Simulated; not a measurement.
# NiO2 (R-3m) in the unnamed code: notebook, part 2 of 2

The unnamed code. Earlier steps stand in the parts before.

**5. Ladder of functionals, PBEsol+D3(BJ)+U, collinear spin, ferromagnetic start**

The input, input.yaml:

```yaml
crystal:
  lattice:
    - [1.4021288975, 0.8095194964, 6.9742947559]
    - [-1.4021288975, 0.8095194964, 6.9742947559]
    - [0.0, -1.6190389928, 6.9742947559]
  atoms:
    - { symbol: Ni, position: [0.0, 0.0, 0.0], spin: 1.0 }
    - { symbol: O, position: [0.378789, 0.378789, 0.378789] }
    - { symbol: O, position: [0.621211, 0.621211, 0.621211] }
hamiltonian:
  xc: pbesol
  pseudopotentials: { kind: paw, source: jth, xc_functional: pbe }
  dispersion: d3bj
  hubbard:
    sites: [{ species: Ni, l: d, u_eff: 3.5 }]
    projectors: atomic
    double_counting: amf
magnetization:
  spin_polarized: true
kpoints:
  mp_grid: { grid: [11, 11, 11] }
scf:
  occupations: { method: tetrahedron }
output:
  forces: true
  stress: true
  xc_energy_on_converged_density: [lda, pbe, rpbe, revpbe, blyp, r2scan]
```

Potentials or basis: JTH PAW.

Started as:

```sh
$ dft run input.yaml --threads 2 --pin off --max-ram 5120MiB --backend cpu --events-out ev --progress --plain --runs-dir out
```

The program printed:

```text
Warning: output.forces, output.stress, relax.cell or npt_langevin: where a Kohn–Sham band that disperses or a degenerate level is filled in part under the method tetrahedron, the forces or the stress that this run publishes need not agree with its energy (scf.occupations.method in the input reference, under Limitations); prefer a smearing scheme for the forces or the stress
Warning: the checks of this Ni dataset prove no rule for summing its radial tables, as where they were carried onto another mesh than they were made on, and Gregory's rule is taken, under which a leading mesh point left out moves its sums only by what lay on the interval it spanned. That does not make them correct, and they differ from Quantum ESPRESSO's on this file; a re-export a fraction of a mesh step off can move them. hamiltonian.pseudopotentials.radial_quadrature: simpson_from_first_knot sums it by `pw.x`'s rule; on a PAW file no value gives `pw.x`'s numbers. What more to know: hamiltonian.pseudopotentials.radial_quadrature, in the input reference
Warning: the checks of this O dataset prove no rule for summing its radial tables, as where they were carried onto another mesh than they were made on, and Gregory's rule is taken, under which a leading mesh point left out moves its sums only by what lay on the interval it spanned. That does not make them correct, and they differ from Quantum ESPRESSO's on this file; a re-export a fraction of a mesh step off can move them. hamiltonian.pseudopotentials.radial_quadrature: simpson_from_first_knot sums it by `pw.x`'s rule; on a PAW file no value gives `pw.x`'s numbers. What more to know: hamiltonian.pseudopotentials.radial_quadrature, in the input reference
Warning: RAYON_NUM_THREADS=2 ignored (pool sized by the plan → 2); use --threads N
basis.fft_grid_basis auto: the FFT boxes are laid along the combinations [[1, 0, -1], [0, 1, -1], [0, 0, 1]] of the cell's own vectors, 2.804, 2.804 and 7.160 Å long. The dense box has 45×45×120 points. Along the cell's own vectors, as sized, it would have 120×120×120, 7.11 times as many. Of the 12 symmetry operations that the crystal satisfies within crystal.symmetry.tolerance (time reversal apart; of a slab, those that keep its plane) the dense box along the cell's own vectors carries 12, and the one as laid loses 8 of those. basis.fft_grid_basis: typed keeps the cell's own vectors: state it where this run's energies or levels are differenced outside the engine with another run's, or held beside a run that keeps those vectors.
Engine: dft, aarch64-unknown-linux-gnu
Pseudopotentials: kind: paw
Pseudopotential: Ni, paw, valence charge 18, recommended cutoff 2400 eV (normal), Ni.paw
Pseudopotential: O, paw, valence charge 6, recommended cutoff 1380 eV (normal), O.paw
Functional definition: PBEsol
  exchange = pbesol_x
  correlation = pbesol_c
Crystal: 3 atoms, lattice volume = 47.497 Å³
Basis set: ecut = 2400 eV, 12745 PW (Γ), FFT grids on a1−a3, a2−a3, a3, exchange–correlation on 90×90×240 points (8 copies of the dense FFT grid, shifted against one another)
Bands: 20, of which v1, the nominal top of the filled ones, is band 15 counted from 1 (14 counted from 0)
Symmetry: 12 space group operations
Space group: R-3m (ITA 166), of the structure as read, at distance tolerance 3.6e-5 Å
Magnetic group: BNS 166.97 (UNI 1327), of the structure as read, at distance tolerance 3.6e-5 Å
k-points: 146 of 1331
Non-local potential: Ni, projectors of the file, l = 0: 2, l = 1: 2, l = 2: 2
Non-local potential: O, projectors of the file, l = 0: 2, l = 1: 2
[... 61 lines left out ...]
  E_hubbard    = -0.544211  (on-site DFT+U / exact-exchange correction)
  E_vhub       = -1.088431  (the Hubbard potential's part of the band-sum identity)
  E_paw        = -1418.486695  (= ΣΔE_a)
  E_vpaw       = 293.741738  (= ΣTr[D̂ρ^β])
  E_aug_tail   = 0.000034  (compensation charges beyond the density's cutoff)
  E_ewald      = -601.668119
  E_disp       = -0.238454  (pairwise vdW)
  E_core_change = 0.267666  (= ΣΔE_core)
  E_smearing   = -0.000000  (= −TS)
  E_closure    = -0.000000  (closes the sum)
  Σ components = -6923.877185   (vs F -6923.877185, Δ=0.00e0)
DFT+U double counting: amf (around mean field; hamiltonian.hubbard.double_counting)
--- Forces (eV/Å), atoms counted from 1 ---
  atom   1  Ni     0.00000000     0.00000000    -0.00000000
  atom   2  O      0.00000000    -0.00000000    -0.38134465
  atom   3  O      0.00000000     0.00000000     0.38134465
  max |Σ_I F_I| component: 1.11e-16 eV/Å
--- Stress (GPa, compression-positive) ---
       -3.779322       0.000000       0.000000
        0.000000      -3.779322      -0.000000
        0.000000      -0.000000      -2.996631
  P = ⅓ Tr σ = -3.5184 GPa (-35.184 kbar)
--- E_xc of listed functionals on the converged density (eV per cell; not total energies) ---
  on the closing iteration's output density plus the core of the run's pseudopotentials (for a meta-GGA, its output tau too, plus the cores' where a run under it adds that), as the run's own E_xc is; on PAW an entry holds the one-centre parts besides; self-consistent for pbesol alone
  E_xc = -2098.309383  lda
  E_xc = -2189.159571  pbe
  E_xc = -2197.730578  rpbe
  E_xc = -2195.320206  revpbe
  E_xc = -2201.659639  blyp
  E_xc = -2197.179639  r2scan
--- Band table (eV; the first three rows and the last of 292) ---
  k-point 0 ↑: bands = ["-102.0075", "-62.5747", "-62.5747", "-62.2910", "-17.1190", "-14.7656", "-3.4266", "-2.9754", "-2.9754", "-0.4279", "-0.4279", "1.0301", "1.3210", "1.3210", "1.6142", "4.6031", "4.6031", "9.2464", "12.5232", "12.6735"]
  k-point 1 ↑: bands = ["-102.0071", "-62.5786", "-62.5757", "-62.2904", "-17.0084", "-14.7566", "-3.3120", "-3.0796", "-2.8942", "-0.6156", "-0.5768", "0.9373", "1.2086", "1.3791", "1.7663", "4.3341", "4.5476", "9.5455", "12.7578", "13.0118"]
  k-point 2 ↑: bands = ["-102.0059", "-62.5891", "-62.5782", "-62.2889", "-16.6955", "-14.7391", "-3.3203", "-2.9783", "-2.6701", "-1.2430", "-0.8838", "0.5577", "1.3984", "1.5397", "1.7369", "3.7702", "4.4449", "10.3165", "13.3658", "13.8338"]
  k-point 145 ↓: bands = ["-102.0071", "-62.5786", "-62.5756", "-62.2904", "-17.0081", "-14.7572", "-3.3012", "-3.0806", "-2.8943", "-0.6155", "-0.5768", "0.9382", "1.1617", "1.3791", "1.7844", "4.3322", "4.5475", "10.2871", "11.0090", "13.8609"]
Occupation matrices written to <dir>
```

Wall time 2.6 min (2 threads of Arm Neoverse V2, shared host); peak memory 3.3 GiB.

Results:

| Quantity | Value |
| --- | --- |
| Free energy | -6923.8772 eV |
| Pressure | -3.5 GPa |
| Largest force | 0.381 eV/Å |
| Band gap on the k mesh | 1.72 eV, indirect (least direct gap 1.90 eV) |
| Net moment | 0.00 μB per cell |
| Absolute moment | 0.00 μB per cell |

Forces in eV/Å, atoms in the order of the input:
```
Ni   0.000  0.000  0.000
O    0.000  0.000 -0.381
O    0.000  0.000  0.381
```

Stress tensor (GPa, compression positive):
```
-3.78  0.00  0.00
 0.00 -3.78  0.00
 0.00  0.00 -3.00
```

Eigenvalues of the final occupation matrices:
| site | spin | trace | eigenvalues |
| --- | --- | --- | --- |
| site 1 | 1 | 4.24 | 0.63 0.63 0.99 0.99 0.99 |
| site 1 | 2 | 4.24 | 0.63 0.63 0.99 0.99 0.99 |

Caveat: the magnetic or orbital state may not be the lowest; odd divisions of the mesh miss points on the zone boundary, where band edges often lie, so the gap on the mesh can be too wide; with tetrahedron occupations forces and stress needn't match the slope of the energy; the starting moments weren't kept. A k mesh can miss the band edges.

**6. The runs side by side**

| task | level | potentials or basis | U | cell | k mesh | cutoff (eV) | smearing | hubbard projectors | double counting | atoms under strain | other keys | gap on the mesh (eV) | pressure (GPa) | moment (μB) | largest force (eV/Å) |
| --- | --- | --- | --- | --- | --- | --- | --- | --- | --- | --- | --- | --- | --- | --- | --- |
| ladder of functionals | PBE+U | unnamed-code PAW | Ni d U = 6 eV | atoms moved at random, drawn with an rms of 0.15 Å | 8 × 8 × 8 | 420 | fermi-dirac 0.05 eV | all-electron-atomic | amf | - | - | 1.33 | -0.1 | 0.00 | 5.44 |
| elastic constants | RPBE+D3(BJ)-ATM+U | unnamed-code PAW | Ni d U = 5.0 eV | as given | 8 × 8 × 8 | 420 | gaussian 0.01 eV | ortho-atomic (the default) | fll (the default) | clamped | kpoints.mp_grid.shift = [0.5, 0.5, 0.5] | 1.89 | 0.4 | 0.00 | 0.34 |
| single point | r2SCAN+D3(BJ)-ATM+U | unnamed-code PAW | Ni d U = 4 eV | volume scaled by 1.08 | 11 × 11 × 11 | 500 | methfessel-paxton 0.1 eV | all-electron-ortho-atomic | amf | - | - | 1.96 | -12.7 | 0.00 | 1.39 |
| ladder of functionals | PBEsol+D3(BJ)+U | JTH PAW | Ni d U = 3.5 eV | as given | 11 × 11 × 11 | 2400 | tetrahedron | atomic | amf | - | - | 1.72 | -3.5 | 0.00 | 0.38 |

Alike in all rows: spin collinear, ferromagnetic start.

Caveats: the magnetic or orbital state may not be the lowest; the starting moments weren't kept (some runs); the PAW data sets come from PBE, with cores solved anew for the run's functional, which leaves a small shift of forces and pressure (some runs); odd divisions of the mesh miss points on the zone boundary, where band edges often lie, so the gap on the mesh can be too wide (some runs); with tetrahedron occupations forces and stress needn't match the slope of the energy (some runs).

Absolute energies hang on the potentials; compare differences alone.
